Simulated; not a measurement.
# Ge3PdRu: one candidate of a structure search, part 2 of 2

The task: take a trial cell of Ge3PdRu to zero force and stress.

DFT PBE, scalar-relativistic, plane waves, PAW. Earlier steps stand in the parts before.

## Step 4: Spin check on a coarse mesh

input.yaml reads:

```yaml
crystal:
  lattice:
    - [5.1876564254, 0.0, 0.0]
    - [-2.5938282127, 4.4926422505, 0.0]
    - [0.0, 0.0, 5.0877435797]
  atoms:
    - { symbol: Ge, position: [0.5, 0.0, 0.0] }
    - { symbol: Ge, position: [0.0, 0.5, 0.0] }
    - { symbol: Ge, position: [0.5, 0.5, 0.0] }
    - { symbol: Ru, position: [0.0, 0.0, 0.0], spin: 1.0 }
    - { symbol: Pd, position: [0.0, 0.0, 0.5], spin: 1.0 }
basis:
  ecutwfc: 420
kpoints:
  mp_grid: { grid: [6, 6, 4] }
hamiltonian:
  xc: pbe
scf:
  occupations: { method: gaussian, width: 0.1 }
  lower_state_search: "off"
output:
  forces: true
  stress: true
  eigenvalues: true
  populations: true
magnetization:
  spin_polarized: true
```

On the command line:

```console
$ dft run input.yaml --threads 1 --pin off --max-ram 2560MiB --backend cpu --events-out ev --progress --plain --runs-dir out
```

What it wrote, shortened:

```text
[...]
SCF converged after 22 iterations
Magnetization: -0.0000 μB (38.0000 up, 38.0000 down)
Absolute magnetization: 0.0000 μB (∫|ρ↑−ρ↓|, with the PAW one-centre terms)
Spin contamination: 0.0000 ħ² per cell (⟨S²⟩ above its minimum at these occupations)
Per-site moments (μB) at R_I (Å): [(3.654068364146361e-7, 1.069954137738515), (3.654068366990321e-7, 1.069954137738515), (3.654068367592402e-7, 1.069954137738515), (-1.1410678040293104e-5, 1.049347113313125), (-6.892244801727993e-6, 1.049347113313125)]
Free energy (F): -25732.900958 eV
[...]
E sigma→0 (E₀):  -25732.888277 eV
Entropy (-TS):   -0.025362 eV (-5.072 meV/atom)
Fermi energy:    9.148652 eV
[...]
--- Forces (eV/Å), atoms counted from 1 ---
  atom   1  Ge    -0.00000000     0.00000000     0.00000000
  atom   2  Ge     0.00000000     0.00000000     0.00000000
  atom   3  Ge     0.00000000     0.00000000     0.00000000
  atom   4  Ru     0.00000000     0.00000000     0.00000000
  atom   5  Pd     0.00000000     0.00000000     0.00000000
[...]
--- Stress (GPa, compression-positive) ---
        0.334013      -0.000000       0.000000
       -0.000000       0.334013       0.000000
        0.000000       0.000000       0.126006
  P = ⅓ Tr σ = 0.2647 GPa (2.647 kbar)
--- Band table (eV; the first three rows and the last of 42) ---
[...]
--- Löwdin populations: 5 sites ---
  site symbol       q [e]    m [muB]
     0     Ge     13.9947     0.0000
     1     Ge     13.9947     0.0000
     2     Ge     13.9947     0.0000
     3     Ru     16.2103    -0.0000
     4     Pd     17.3431    -0.0000
  spilling = 0.006088 (of n_electrons = 76.000000)
```

Run time: 27 s. Hardware: 1 thread of Intel Xeon Platinum 8259CL at 2.50GHz (Skylake/Cascade Lake), shared host; peak memory 0.56 GiB.

Per atom:

```csv
atom,Löwdin electrons
Ge1,13.99
Ge2,13.99
Ge3,13.99
Ru4,16.21
Pd5,17.34
```

The Löwdin counts miss 0.46 of the 76 electrons, which the atomic orbitals do not span, so they are no charges.

The same cell is solved with trial moments on Pd and Ru. The largest site moment that stays is 0.00 μB and the cell's total 0.00 μB. The workflow keeps spin only above 0.25 μB on a site, so the next run goes without spin.

## Step 5: Full relaxation

The end of the coarse run is made exact in the group found at a tolerance of 0.06 Å and reduced to its primitive cell.

input.yaml reads:

```yaml
crystal:
  lattice:
    - [5.1876564254, 0.0, 0.0]
    - [-2.5938282127, 4.4926422505, 0.0]
    - [0.0, 0.0, 5.0877435797]
  atoms:
    - { symbol: Ge, position: [0.5, 0.0, 0.0] }
    - { symbol: Ge, position: [0.0, 0.5, 0.0] }
    - { symbol: Ge, position: [0.5, 0.5, 0.0] }
    - { symbol: Ru, position: [0.0, 0.0, 0.0] }
    - { symbol: Pd, position: [0.0, 0.0, 0.5] }
basis:
  ecutwfc: 420
kpoints:
  mp_grid: { grid: [12, 12, 8] }
hamiltonian:
  xc: pbe
scf:
  occupations: { method: gaussian, width: 0.1 }
output:
  forces: true
  stress: true
  eigenvalues: true
  write_density: true
  write_potential: true
  elf: true
  volumetric_format: npy
relax:
  adjacent_minimum: "off"
  f_tol: 0.01
  max_steps: 80
  cell: { stress_tol: 0.05 }
```

On the command line:

```console
$ dft run input.yaml --threads 1 --pin off --max-ram 2560MiB --backend cpu --events-out ev --progress --plain --runs-dir out
```

What it wrote, shortened:

```text
Warning: RAYON_NUM_THREADS=1 ignored (pool sized by the plan → 1); use --threads N
[...]
[... 5 set-up lines as earlier in the session ...]
[...]
Crystal: 5 atoms, lattice volume = 118.576 Å³
Basis set: ecut = 420 eV, 2327 PW (Γ), exchange–correlation on 72×72×72 points (8 copies of the dense FFT grid, shifted against one another)
Bands: 46, of which v1, the nominal top of the filled ones, is band 38 counted from 1 (37 counted from 0)
[... 1 set-up line as earlier in the session ...]
Space group: P6/mmm (ITA 191), of the structure as read, at distance tolerance 4.9e-5 Å
k-points: 95 of 1152
[...]
--- Stress (GPa, compression-positive) ---
       -0.007072       0.000000      -0.000000
        0.000000      -0.007072       0.000000
       -0.000000       0.000000      -0.001943
  P = ⅓ Tr σ = -0.0054 GPa (-0.054 kbar)
--- Band table (eV; the first three rows and the last of 95) ---
[...]
--- Relaxed structure (3 steps of the walk, 3 accepted, 1 SCFs on fresh bases) ---
  F+E_penalty+E_count = -25732.87912753 eV   max|allowed force component| = 1.367e-29 eV/Å   (the final SCF, on the basis selected at the relaxed cell)
  cell:  # Å, volume = 118.9031 Å³
    - [5.179885616219738, -8.134651087904839e-34, 0.0]
    - [-2.589942808109869, 4.485912532343904, 0.0]
    - [0.0, 0.0, 5.117080282321217]
  atoms:
    - { symbol: Ge, position: [0.5, 4.465472462624083e-36, 0.0] }
    - { symbol: Ge, position: [-2.7755575615628914e-17, 0.49999999999999994, 0.0] }
    - { symbol: Ge, position: [0.5, 0.49999999999999994, 0.0] }
    - { symbol: Ru, position: [6.485471663599326e-36, 6.251661447673738e-36, 0.0] }
    - { symbol: Pd, position: [-4.374784245302193e-36, 5.949204412601846e-52, 0.5] }
```

Run time: 2 min. Hardware: 1 thread of Intel Xeon Platinum 8259CL at 2.50GHz (Skylake/Cascade Lake), shared host; peak memory 0.73 GiB.

Relaxation path:

```csv
step,E - E(step 1) (eV/cell),largest force component (eV/Å),pressure (GPa),volume (Å³)
1,0.0000,0.0000,0.13,118.58
2,-0.0010,0.0000,-0.11,119.07
3,-0.0012,0.0000,0.00,118.90
4,-0.0013,0.0000,-0.01,118.90
```

Step 1 is the start. Step 4 repeats the geometry before it on a plane-wave basis chosen anew for that cell, so its energy need not be comparable with the rows above.

|  | before | after | change |
| --- | --- | --- | --- |
| a (Å) | 5.188 | 5.180 | -0.1 % |
| b (Å) | 5.188 | 5.180 | -0.1 % |
| c (Å) | 5.088 | 5.117 | +0.6 % |
| volume (Å³/atom) | 23.72 | 23.78 | +0.3 % |
| shortest distance (Å) | 2.544 | 2.559 | +0.6 % |
| space group (0.01 Å) | P6/mmm | P6/mmm | same |

The run keeps the 24 symmetry operations of the start, so it could not have lowered the symmetry.

Density in a lattice plane of the grid's cell (edges 5.18 and 5.12 Å, at 0.000 of the third edge), which holds Ge and Ru and Pd.

Ten even steps from ' ' (0.01 e/Å³) to '@' (56.50 e/Å³):
```
......                --++--                ....
..                                              
                                                
                                                
                                                
                                                
                                                
....                                          ..
::::..                                      ..::
::::..                                      ..::
::::..                                      ..::
....                                          ..
                                                
                                                
                                                
                                                
                                                
..                                              
......                --++--                ....
......              ..++@@++..              ....
```
Columns run along the first of these edges and rows up along the second, over one cell in 24 and 20 even steps from the bottom left corner. Atoms in the plane (fractional): Ge at (0.50, 0.00), Ru at (0.00, 0.00), Pd at (1.00, 0.50).

ELF in the same plane.

Ten even steps from '0' (0.02) to '9' (0.66):
```
689853566410001466535898
999643566542124566534699
886433466655555666433468
544333456666566665433344
333333334566666543333333
333222222334443322222233
665422211111111111222456
777643221100000112234677
567764321100000112346776
347864322100000122346874
567764321100000112346776
777643221100000112234677
665422211111111111222456
333222222334443322222233
333333334566666543333333
544333456666566665433344
886433466655555666433468
999643566542124566534699
689853566410001466535898
159964566410401466546995
```
Columns run along the first of these edges and rows up along the second, over one cell in 24 and 20 even steps from the bottom left corner. Atoms in the plane (fractional): Ge at (0.50, 0.00), Ru at (0.00, 0.00), Pd at (1.00, 0.50).

Both are smooth fields of the valence electrons: close to the nuclei they are not physical.

Maxima of ELF outside the ion cores: 0.49 on the Ge–Ge line, 1.3 Å from Ge; 0.48 beside Ge, off the lines to its neighbours, 1.2 Å from Ge.

## Step 6: Results

What follows sums up all 2 parts. Changes of volume or cell count from the first structure of part 1.

| quantity | value |
| --- | --- |
| symmetry at the end (tolerance 0.05 Å) | space group P6/mmm (No. 191) |
| conventional cell | a = 5.180 Å, b = 5.180 Å, c = 5.117 Å, α = 90.00°, β = 90.00°, γ = 120.00° |
| volume | 23.78 Å³/atom |
| energy over the elements | +0.72 eV/atom |
| gap on the mesh | none (metal) |

**Reading.** The space group P6/mmm (No. 191) is kept, and the volume per atom grows by 42.2 % from the first guess. With a positive formation energy it can't be a ground state. No finished test with a distortion of lower symmetry is shown, so the end may be a saddle point. Other magnetic orders were not searched.
